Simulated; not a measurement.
# TiB2: a trial structure relaxed, part 2 of 2

Aim: relax a trial structure of TiB2 and see where it ends.

DFT PBE, scalar-relativistic, plane waves, PAW. The steps go on from the part before.

### Step 4. Spin check on a coarse mesh

input.yaml

```yaml
crystal:
  lattice:
    - [0.0, 5.0576473486, 5.0576473486]
    - [5.0576473486, 0.0, 5.0576473486]
    - [5.0576473486, 5.0576473486, 0.0]
  atoms:
    - { symbol: Ti, position: [0.25, 0.25, 0.25], spin: 1.0 }
    - { symbol: Ti, position: [0.0, 0.0, 0.0], spin: 1.0 }
    - { symbol: B, position: [0.125, 0.125, 0.125] }
    - { symbol: B, position: [0.125, 0.125, 0.625] }
    - { symbol: B, position: [0.125, 0.625, 0.125] }
    - { symbol: B, position: [0.625, 0.125, 0.125] }
basis:
  ecutwfc: 420
kpoints:
  mp_grid: { grid: [4, 4, 4] }
hamiltonian:
  xc: pbe
scf:
  occupations: { method: gaussian, width: 0.1 }
  lower_state_search: "off"
output:
  forces: true
  stress: true
  eigenvalues: true
  populations: true
magnetization:
  spin_polarized: true
```

Launch:

```
> dft run input.yaml --threads 1 --pin off --max-ram 2560MiB --backend cpu --events-out ev --progress --plain --runs-dir out
```

Log, cut to the lines that bear on the results:

```text
[...]
SCF converged after 22 iterations
Magnetization: 1.7461 μB (18.8730 up, 17.1270 down)
Absolute magnetization: 1.7461 μB (∫|ρ↑−ρ↓|, with the PAW one-centre terms)
Spin contamination: 0.0410 ħ² per cell (⟨S²⟩ above its minimum at these occupations)
Per-site moments (μB) at R_I (Å): [(0.2661538037919401, 0.9033855367495635), (0.26615380379194015, 0.9033855367495635), (0.1461405651215023, 0.9033855367495635), (0.14614056512150264, 0.9033855367495635), (0.14614056512150236, 0.9033855367495635), (0.14614056512150253, 0.9033855367495635)]
Free energy (F): -5606.448333 eV
[...]
E sigma→0 (E₀):  -5606.418269 eV
Entropy (-TS):   -0.060127 eV (-10.021 meV/atom)
Fermi energy:    -0.983320 eV
[...]
--- Forces (eV/Å), atoms counted from 1 ---
  atom   1  Ti     0.00000000     0.00000000     0.00000000
  atom   2  Ti    -0.00000000    -0.00000000     0.00000000
  atom   3  B      0.00000000    -0.00000000    -0.00000000
  atom   4  B      0.00000000    -0.00000000     0.00000000
  atom   5  B      0.00000000    -0.00000000    -0.00000000
  atom   6  B      0.00000000    -0.00000000     0.00000000
[...]
--- Stress (GPa, compression-positive) ---
        0.105620      -0.000000       0.000000
        0.000000       0.105620      -0.000000
        0.000000      -0.000000       0.105620
  P = ⅓ Tr σ = 0.1056 GPa (1.056 kbar)
--- Band table (eV; the first three rows and the last of 16) ---
[... band rows left out ...]
[...]
--- Löwdin populations: 6 sites ---
  site symbol       q [e]    m [muB]
     0     Ti     11.1976     0.3808
     1     Ti     11.1976     0.3808
     2      B      3.3772     0.2426
     3      B      3.3772     0.2426
     4      B      3.3772     0.2426
     5      B      3.3772     0.2426
  spilling = 0.002670 (of n_electrons = 36.000000)
```

Wall time 18 s (1 thread of Intel Xeon at 2.70GHz, shared host); peak memory 0.53 GiB.

Site by site:

```csv
atom,moment in the atom's sphere (μB),Löwdin electrons
Ti1,0.27,11.20
Ti2,0.27,11.20
B3,0.15,3.38
B4,0.15,3.38
B5,0.15,3.38
B6,0.15,3.38
```

The same cell is solved with trial moments on Ti. The largest site moment that stays is 0.27 μB and the cell's total 1.75 μB. The workflow keeps spin only above 0.25 μB on a site, so spin is kept from here on.

### Step 5. Final relaxation

The end of the coarse run is made exact in the group found at a tolerance of 0.06 Å and reduced to its primitive cell.

input.yaml

```yaml
crystal:
  lattice:
    - [0.0, 5.0576473486, 5.0576473486]
    - [5.0576473486, 0.0, 5.0576473486]
    - [5.0576473486, 5.0576473486, 0.0]
  atoms:
    - { symbol: Ti, position: [0.25, 0.25, 0.25], spin: 0.29 }
    - { symbol: Ti, position: [0.0, 0.0, 0.0], spin: 0.29 }
    - { symbol: B, position: [0.125, 0.125, 0.125], spin: 0.16 }
    - { symbol: B, position: [0.125, 0.125, 0.625], spin: 0.16 }
    - { symbol: B, position: [0.125, 0.625, 0.125], spin: 0.16 }
    - { symbol: B, position: [0.625, 0.125, 0.125], spin: 0.16 }
basis:
  ecutwfc: 420
kpoints:
  mp_grid: { grid: [6, 6, 6] }
hamiltonian:
  xc: pbe
scf:
  occupations: { method: gaussian, width: 0.1 }
output:
  forces: true
  stress: true
  eigenvalues: true
  populations: true
  write_density: true
  write_potential: true
  elf: true
  volumetric_format: npy
magnetization:
  spin_polarized: true
relax:
  adjacent_minimum: "off"
  f_tol: 0.01
  max_steps: 80
  cell: { stress_tol: 0.05 }
```

Launch:

```
> dft run input.yaml --threads 1 --pin off --max-ram 2560MiB --backend cpu --events-out ev --progress --plain --runs-dir out
```

Log, cut to the lines that bear on the results:

```text
Warning: RAYON_NUM_THREADS=1 ignored (pool sized by the plan → 1); use --threads N
[...]
[... 4 set-up lines as earlier in the session ...]
[...]
Crystal: 6 atoms, lattice volume = 258.747 Å³
Basis set: ecut = 420 eV, 5029 PW (Γ), exchange–correlation on 96×96×96 points (8 copies of the dense FFT grid, shifted against one another)
Bands: 25, of which v1, the nominal top of the filled ones, is band 18 counted from 1 (17 counted from 0)
[... 1 set-up line as earlier in the session ...]
Space group: Fd-3m (ITA 227), of the structure as read, at distance tolerance 6.4e-5 Å
Magnetic group: BNS 227.128 (UNI 1630), of the structure as read, at distance tolerance 6.4e-5 Å
k-points: 16 of 216
[...]
Starting moments: Σ|m| = 1.22 μB on 6 of 6 sites
[...]
WARN: The input density's exchange-correlation potential varies sharply where the density is thin. Do not read a vacuum level from v_tot or v_xc, or from such a field of the output density. On a cell that repeats whose density bears no net charge and no dipole along the vacuum's axis use [...]
[... band rows left out ...]
[...]
--- Relaxed structure (2 steps of the walk, 2 accepted, 1 SCFs on fresh bases) ---
  F+E_penalty+E_count = -5606.44608408 eV   max|allowed force component| = 3.624e-17 eV/Å   (the final SCF, on the basis selected at the relaxed cell)
  cell:  # Å, volume = 259.6716 Å³
    - [-1.9605240048445925e-35, 5.063663009785336, 5.063663009785336]
    - [5.063663009785336, 5.971139101049519e-37, 5.063663009785336]
    - [5.063663009785336, 5.063663009785336, 6.468734026136979e-36]
  atoms:
    - { symbol: Ti, position: [0.25, 0.25, 0.25] }
    - { symbol: Ti, position: [-1.9781456358560306e-36, -4.30233763620907e-36, 1.845924935391502e-36] }
    - { symbol: B, position: [0.125, 0.125, 0.125] }
    - { symbol: B, position: [0.125, 0.125, 0.6250000000000001] }
    - { symbol: B, position: [0.125, 0.6250000000000001, 0.12499999999999994] }
    - { symbol: B, position: [0.6250000000000001, 0.125, 0.12499999999999994] }
--- Löwdin populations: 6 sites ---
  site symbol       q [e]    m [muB]
     0     Ti     11.1966     0.3880
     1     Ti     11.1966     0.3880
     2      B      3.3778     0.2539
     3      B      3.3778     0.2539
     4      B      3.3778     0.2539
     5      B      3.3778     0.2539
  spilling = 0.002659 (of n_electrons = 36.000000)
```

It took 82 s on 1 thread of Intel Xeon at 2.70GHz, shared host; peak memory 0.64 GiB.

The steps of the relaxation:

```
step  energy from step 1 (eV/cell)  largest force component (eV/Å)  pressure (GPa)  volume (Å³)
   1                        0.0000                          0.0000            0.12       258.75
   2                       -0.0003                          0.0000            0.05       259.67
   3                       -0.0005                          0.0000            0.05       259.67
```

Step 1 is the start. Step 3 repeats the geometry before it on a plane-wave basis chosen anew for that cell, so its energy need not be comparable with the rows above.

Lengths and angles in the start's conventional setting:

|  | before | after | change |
| --- | --- | --- | --- |
| a (Å) | 10.115 | 10.127 | +0.1 % |
| b (Å) | 10.115 | 10.127 | +0.1 % |
| c (Å) | 10.115 | 10.127 | +0.1 % |
| volume (Å³/atom) | 43.12 | 43.28 | +0.4 % |
| shortest distance (Å) | 2.190 | 2.193 | +0.1 % |
| space group (0.01 Å) | Fd-3m | Fd-3m | same |

Forces and stress were held to the start's 48 operations: a distortion of lower symmetry was not tested.

By site:

```csv
atom,moment in the atom's sphere (μB),Löwdin electrons
Ti1,0.27,11.20
Ti2,0.27,11.20
B3,0.15,3.38
B4,0.15,3.38
B5,0.15,3.38
B6,0.15,3.38
```

The maps below are laid out on this run's own conventional cell (a, b, c = 10.127, 10.127, 10.127 Å).

Density in a lattice plane of the grid's cell (edges 10.13 and 10.13 Å, at 0.125 of the third edge), which holds B.

Ten even steps from ' ' (0.00 e/Å³) to '@' (0.73 e/Å³):
```
....                                  ..--****--
::                                  ..==**##@@++
..                                  ::++@@****--
                                  ..::--****--..
                            ....::......::....  
                          ..--****--::..        
                        ..--****@@++::          
                        ::++@@##**==..          
                      ....--****--..            
                ....::......::....              
              ..--****--....                    
            ..==**##@@++::                      
            ::++@@****--..                      
          ..::--****--..                        
    ....::......::....                          
  ..--****--::..                                
..--****@@++::                                  
::++@@##**==..                                  
..--****--..                                  ..
....::....                              ....::..
```
Columns run along the first of these edges and rows up along the second, over one cell in 24 and 20 even steps from the bottom left corner. Atoms in the plane (fractional): B at (0.12, 0.12), B at (0.62, 0.62), B at (0.38, 0.38), B at (0.88, 0.88).

ELF in the same plane.

Ten even steps from '0' (0.00) to '9' (0.91):
```
200121000000000002467997
710000000000000003783189
720000000000000001797248
410000000000011100289976
200000000000246752025764
000000000001467998200111
000000000002784279710000
000000000001798138730000
000000012100279976420000
000000246761015764200000
000002467997200121000000
000003783189710000000000
000001797248720000000000
011100289976410000000000
246752025764200000000000
467998200111000000000001
784279710000000000000002
798138730000000000000001
279976420000000000012100
015764200000000000246761
```
Columns run along the first of these edges and rows up along the second, over one cell in 24 and 20 even steps from the bottom left corner. Atoms in the plane (fractional): B at (0.12, 0.12), B at (0.62, 0.62), B at (0.38, 0.38), B at (0.88, 0.88).

Both are smooth fields of the valence electrons: close to the nuclei they are not physical.

Spin density (up less down) in a lattice plane of the grid's cell (edges 10.13 and 10.13 Å, at 0.125 of the third edge), which holds B.

Values in e/Å³, 12 rows by 12 columns:
```
0.01 0.00 0.00 0.00 0.00 0.00 0.00 0.00 0.00 0.00 0.01 0.09
0.00 0.00 0.00 0.00 0.00 0.00 0.00 0.00 0.00 0.01 0.08 0.01
0.00 0.00 0.00 0.00 0.00 0.00 0.00 0.00 0.01 0.01 0.01 0.00
0.00 0.00 0.00 0.00 0.00 0.00 0.00 0.01 0.08 0.01 0.00 0.00
0.00 0.00 0.00 0.00 0.00 0.00 0.01 0.08 0.01 0.00 0.00 0.00
0.00 0.00 0.00 0.00 0.00 0.01 0.01 0.01 0.00 0.00 0.00 0.00
0.00 0.00 0.00 0.00 0.01 0.09 0.01 0.00 0.00 0.00 0.00 0.00
0.00 0.00 0.00 0.01 0.08 0.01 0.00 0.00 0.00 0.00 0.00 0.00
0.00 0.00 0.01 0.01 0.01 0.00 0.00 0.00 0.00 0.00 0.00 0.00
0.00 0.01 0.08 0.01 0.00 0.00 0.00 0.00 0.00 0.00 0.00 0.00
0.01 0.08 0.01 0.00 0.00 0.00 0.00 0.00 0.00 0.00 0.00 0.00
0.01 0.01 0.00 0.00 0.00 0.00 0.00 0.00 0.00 0.00 0.00 0.01
```
Columns run along the first of these edges and rows up along the second, over one cell in 12 and 12 even steps from the bottom left corner. Atoms in the plane (fractional): B at (0.12, 0.12), B at (0.62, 0.62), B at (0.38, 0.38), B at (0.88, 0.88).

The highest ELF values outside the cores: 0.95 in the shell around B, 0.7 Å from B; 0.95 on the B–Ti line, 0.7 Å from B.

### Step 6. Summary of results

This closing draws on all 2 parts. Changes of volume or cell count from the first structure of part 1.

| quantity | value |
| --- | --- |
| symmetry at the end (tolerance 0.05 Å) | space group Fd-3m (No. 227) |
| conventional cell | a = 10.127 Å, b = 10.127 Å, c = 10.127 Å, α = 90.00°, β = 90.00°, γ = 90.00° |
| volume | 43.28 Å³/atom |
| energy over the elements | +2.76 eV/atom |
| gap on the mesh | none (metal) |
| total moment | 1.81 μB/cell |

What this shows: The space group Fd-3m (No. 227) is kept, and the volume per atom grows by 274.7 % from the first guess. With a positive formation energy it can't be a ground state. No finished test with a distortion of lower symmetry is shown, so the end may be a saddle point. Other magnetic orders were not searched.
